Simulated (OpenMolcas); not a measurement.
**A workflow on GeNH3Cl (SMILES [NH2][GeH][Cl])**

Aim: a series of 8 runs (ROHF/cc-pVDZ, CASSCF(5,6)/cc-pVDZ, CASPT2(5,6)/cc-pVDZ, CASPT2[IPEA 0](5,6)/cc-pVDZ, SC-NEVPT2(5,6)/cc-pVDZ, PC-NEVPT2(5,6)/cc-pVDZ, MC-PDFT[tPBE](5,6)/cc-pVDZ, MC-PDFT[ftPBE](5,6)/cc-pVDZ) of GeNH3Cl. 

The calculation is run with OpenMolcas 26.06.

## Step 1: The system as given

GeNH3Cl: 6 atoms, total charge 0, spin state doublet. As SMILES, `[NH2][GeH][Cl]`. The N1–H5 distance was set to 1.314 Å, away from the relaxed value.

Bond lengths: N1–Ge2 1.836 Å, Ge2–Cl3 2.169 Å, N1–H4 1.011 Å, Ge2–H6 1.560 Å. Angles: N1–Ge2–Cl3 104.1°, N1–Ge2–H6 106.5°, Cl3–Ge2–H6 107.8°, Ge2–N1–H4 115.7°. A long bond or contact: N1–H5 1.314 Å.

## Step 2: A single-point energy at ROHF/cc-pVDZ (run 1)

File geom.xyz:

```xyz
6

N     -0.313572     0.537573    -0.626620
Ge     0.208128     0.068673     1.069780
Cl     1.375728    -1.737227     0.784980
H     -0.851772     1.390873    -0.699720
H     -0.888700    -0.414300    -1.327200
H      1.175928     1.188773     1.560980
```

File step1.inp:

```
* ClGeH3N Hartree-Fock
>>> EXPORT MOLCAS_PRINT=2
&GATEWAY
BasLib=$CurrDir
Coord=geom.xyz
Basis=cc-pVDZ
Group=NoSym
&SEWARD
&SCF
UHF
Spin=2
Scramble=0.25
PrOrbitals=1 1
&RASSCF
FileOrb=$Project.UnaOrb
Spin=2
Nactel=1 0 0
Inactive=29
Ras2=1
OutOrbitals=Canonical
OrbListing=Nothing
```

The basis set cc-pVDZ is read from a file made from the Basis Set Exchange's data (not shown).

Command:

```sh
$ export MOLCAS_MEM=1860
$ pymolcas step1.inp > step1.log
```

The log of the run:

```text
--- Start Module: gateway ---
[...]
--- Stop Module: gateway /rc=_RC_ALL_IS_WELL_ ---
[...]
      Basis functions           74
[...]
--- Start Module: scf ---
[...]
       Convergence after  18 Iterations
[...]
::    Total SCF energy                              -2591.0140344815
[...]
      Total spin, S                                     0.5066272199
[...]
--- Stop Module: scf /rc=_RC_ALL_IS_WELL_ ---
[...]
--- Start Module: rasscf ---
[...]
      Number of active orbitals                  1
[...]
      Spin quantum number                      0.5
[...]
      Active orbitals                            1
[...]
      Number of CSFs                             1
[...]
      Number of root(s) required                 1
[...]
      Convergence after 10 iterations
[...]
      printout of CI-coefficients larger than  0.05 for root  1
      energy=   -2591.011257
      conf/sym  1     Coeff  Weight
             1  u   1.00000 1.00000
      Natural orbitals and occupation numbers for root  1
      sym 1:   1.000000
      ************************************************************************************************************************
      *                                                    Final results                                                     *
[...]
::    RASSCF root number  1 Total energy:  -2591.01125714
[...]
      Total electronic charge=   59.000000
      Total            charge=   -0.000000
[...]
      Dipole Moment (debye):
      Origin of the operator (angstrom)=    0.4649   -0.3650    0.7726
                   X= -2.7207E+00               Y=  1.8653E+00               Z=  2.7008E-02           Total=  3.2989E+00
      Quadrupole Moment (debye*angstrom):
[...]
--- Stop Module: rasscf /rc=_RC_ALL_IS_WELL_ ---
[...]
```

It took 11 s on 1 thread of Intel Xeon Platinum 8259CL at 2.50GHz (Skylake/Cascade Lake), shared host; peak memory 0.43 GiB.

## Step 3: The energy at CASSCF(5,6)/cc-pVDZ (run 2)

geom.xyz is that of step 2.

File step2.input:

```
>>> EXPORT MOLCAS_PRINT=2

&GATEWAY
  BasLib=$CurrDir
  Coord=geom.xyz
  Basis=cc-pVDZ
  Group=NoSym

&SEWARD

&RASSCF
  FileOrb=$CurrDir/step1.RasOrb
  Spin=2
  Nactel=5 0 0
  Inactive=27
  Ras2=6
  OrbListing=Nothing
  OrbAppear=Compact
```

The basis set cc-pVDZ is read from a file made from the Basis Set Exchange's data (not shown).

Command:

```sh
$ export MOLCAS_MEM=1860
$ pymolcas step2.input > step2.log
```

The log of the run:

```text
--- Start Module: gateway ---
[...]
--- Stop Module: gateway /rc=_RC_ALL_IS_WELL_ ---
--- Start Module: seward ---
[...]
      Basis functions           74
--- Stop Module: seward /rc=_RC_ALL_IS_WELL_ ---
[...]
--- Start Module: rasscf ---
[...]
      Number of active orbitals                  6
[...]
      Spin quantum number                      0.5
[...]
      Active orbitals                            6
[...]
      Number of CSFs                           210
[...]
      Number of root(s) required                 1
[...]
      Convergence after 36 iterations
[...]
      printout of CI-coefficients larger than  0.05 for root  1
      energy=   -2591.049017
      conf/sym  111111     Coeff  Weight
             1  22u000   0.98608 0.97235
            64  uduu0d  -0.05172 0.00267
            75  02u002   0.05998 0.00360
      Natural orbitals and occupation numbers for root  1
      sym 1:   1.969984   1.980077   1.002414   0.021917   0.005637   0.019970
      ************************************************************************************************************************
      *                                                    Final results                                                     *
[...]
::    RASSCF root number  1 Total energy:  -2591.04901747
[...]
      Total electronic charge=   59.000000
      Total            charge=   -0.000000
[...]
      Dipole Moment (debye):
      Origin of the operator (angstrom)=    0.4649   -0.3650    0.7726
                   X= -2.7430E+00               Y=  2.0045E+00               Z= -1.8434E-01           Total=  3.4024E+00
      Quadrupole Moment (debye*angstrom):
[...]
--- Stop Module: rasscf /rc=_RC_ALL_IS_WELL_ ---
[...]
```

Run time: 13 s. Hardware: 1 thread of Intel Xeon Platinum 8259CL at 2.50GHz (Skylake/Cascade Lake), shared host; peak memory 0.43 GiB.

Runs 3 to 7 aren't shown in full; the table further down has their settings and results.

## Step 4: The energy at MC-PDFT[ftPBE](5,6)/cc-pVDZ (run 8)

geom.xyz is that of step 3.

File step8.inp:

```
&GATEWAY
  BASLIB=$CurrDir
  COORD=geom.xyz
  BASIS=cc-pVDZ
  GROUP=NoSym

&SEWARD

&RASSCF
  FILEORB=$CurrDir/step2.RasOrb
  SPIN=2
  NACTEL=5 0 0
  INACTIVE=27
  RAS2=6
  ORBLISTING=Nothing
  ORBAPPEAR=Compact

&MCPDFT
  KSDFT=FT:PBE
```

The basis set cc-pVDZ is read from a file made from the Basis Set Exchange's data (not shown).

Command:

```sh
$ export MOLCAS_MEM=1860
$ pymolcas step8.inp > step8.log
```

The log of the run:

```text
--- Start Module: gateway ---
[...]
--- Stop Module: gateway /rc=_RC_ALL_IS_WELL_ ---
[...]
      Basis functions           74
[...]
--- Start Module: rasscf ---
[...]
      Number of active orbitals                  6
[...]
      Spin quantum number                      0.5
[...]
      Active orbitals                            6
[...]
      Number of CSFs                           210
[...]
      Number of root(s) required                 1
[...]
      Convergence after  5 iterations
[...]
      printout of CI-coefficients larger than  0.05 for root  1
      energy=   -2591.049017
      conf/sym  111111     Coeff  Weight
             1  22u000  -0.98608 0.97235
            64  uduu0d   0.05181 0.00268
            75  02u002  -0.05996 0.00359
      Natural orbitals and occupation numbers for root  1
      sym 1:   1.969986   1.980081   1.002413   0.021915   0.005635   0.019969
      ************************************************************************************************************************
      *                                                    Final results                                                     *
[...]
::    RASSCF root number  1 Total energy:  -2591.04901748
[...]
      Total electronic charge=   59.000000
      Total            charge=   -0.000000
[...]
      Dipole Moment (debye):
      Origin of the operator (angstrom)=    0.4649   -0.3650    0.7726
                   X= -2.7429E+00               Y=  2.0046E+00               Z= -1.8423E-01           Total=  3.4023E+00
      Quadrupole Moment (debye*angstrom):
[...]
--- Stop Module: rasscf /rc=_RC_ALL_IS_WELL_ ---
[...]
--- Start Module: mcpdft ---
[...]
 ###    WARNING: Deprecation warning: KSDF should be replaced                ###
 ###    with FUNC keyword                                                    ###
 ###############################################################################
[...]
::    MCPDFT root number  1 Total energy:  -2593.47655311
--- Stop Module: mcpdft /rc=_RC_ALL_IS_WELL_ ---
[...]
```

Wall time 6.9 s (1 thread of Intel Xeon Platinum 8259CL at 2.50GHz (Skylake/Cascade Lake), shared host); peak memory 0.43 GiB.

## Step 5: All runs side by side

| run | level | scramble | active rule | energy (Eh) | dipole moment (D) of the reference | wall time |
| --- | --- | --- | --- | --- | --- | --- |
| 1 | ROHF/cc-pVDZ | 0.25 | – | -2591.011257 | 3.30 | 11 s |
| 2 | CASSCF(5,6)/cc-pVDZ | – | frontier window | -2591.049017 | 3.40 | 13 s |
| 3 | CASPT2(5,6)/cc-pVDZ | – | frontier window | -2591.430756 | 3.40 | 7.5 s |
| 4 | CASPT2[IPEA 0](5,6)/cc-pVDZ | – | frontier window | -2591.433769 | 3.40 | 7.8 s |
| 5 | SC-NEVPT2(5,6)/cc-pVDZ | – | frontier window | -2591.422533 | 3.40 | 6.9 s |
| 6 | PC-NEVPT2(5,6)/cc-pVDZ | – | frontier window | -2591.423818 | 3.40 | 6.9 s |
| 7 | MC-PDFT[tPBE](5,6)/cc-pVDZ | – | frontier window | -2593.098742 | 3.40 | 7.2 s |
| 8 | MC-PDFT[ftPBE](5,6)/cc-pVDZ | – | frontier window | -2593.476553 | 3.40 | 6.9 s |

## Step 6: What came out

| quantity | value |
| --- | --- |
| run 8, MC-PDFT[ftPBE](5,6)/cc-pVDZ: total energy | -2593.47655 Eh |
| run 8, MC-PDFT[ftPBE](5,6)/cc-pVDZ: dipole moment (CASSCF density) | 3.40 D |

**Reading.** Below the ROHF energy at the same shape and in the same basis (cc-pVDZ): CASSCF(5,6) -37.8 mEh; CASPT2(5,6) -419.5 mEh; CASPT2[IPEA 0](5,6) -422.5 mEh; SC-NEVPT2(5,6) -411.3 mEh; PC-NEVPT2(5,6) -412.6 mEh. Active-space methods hold only the correlation inside their space unless a perturbation or CI step follows. All runs together took 67 s, the longest 13 s.
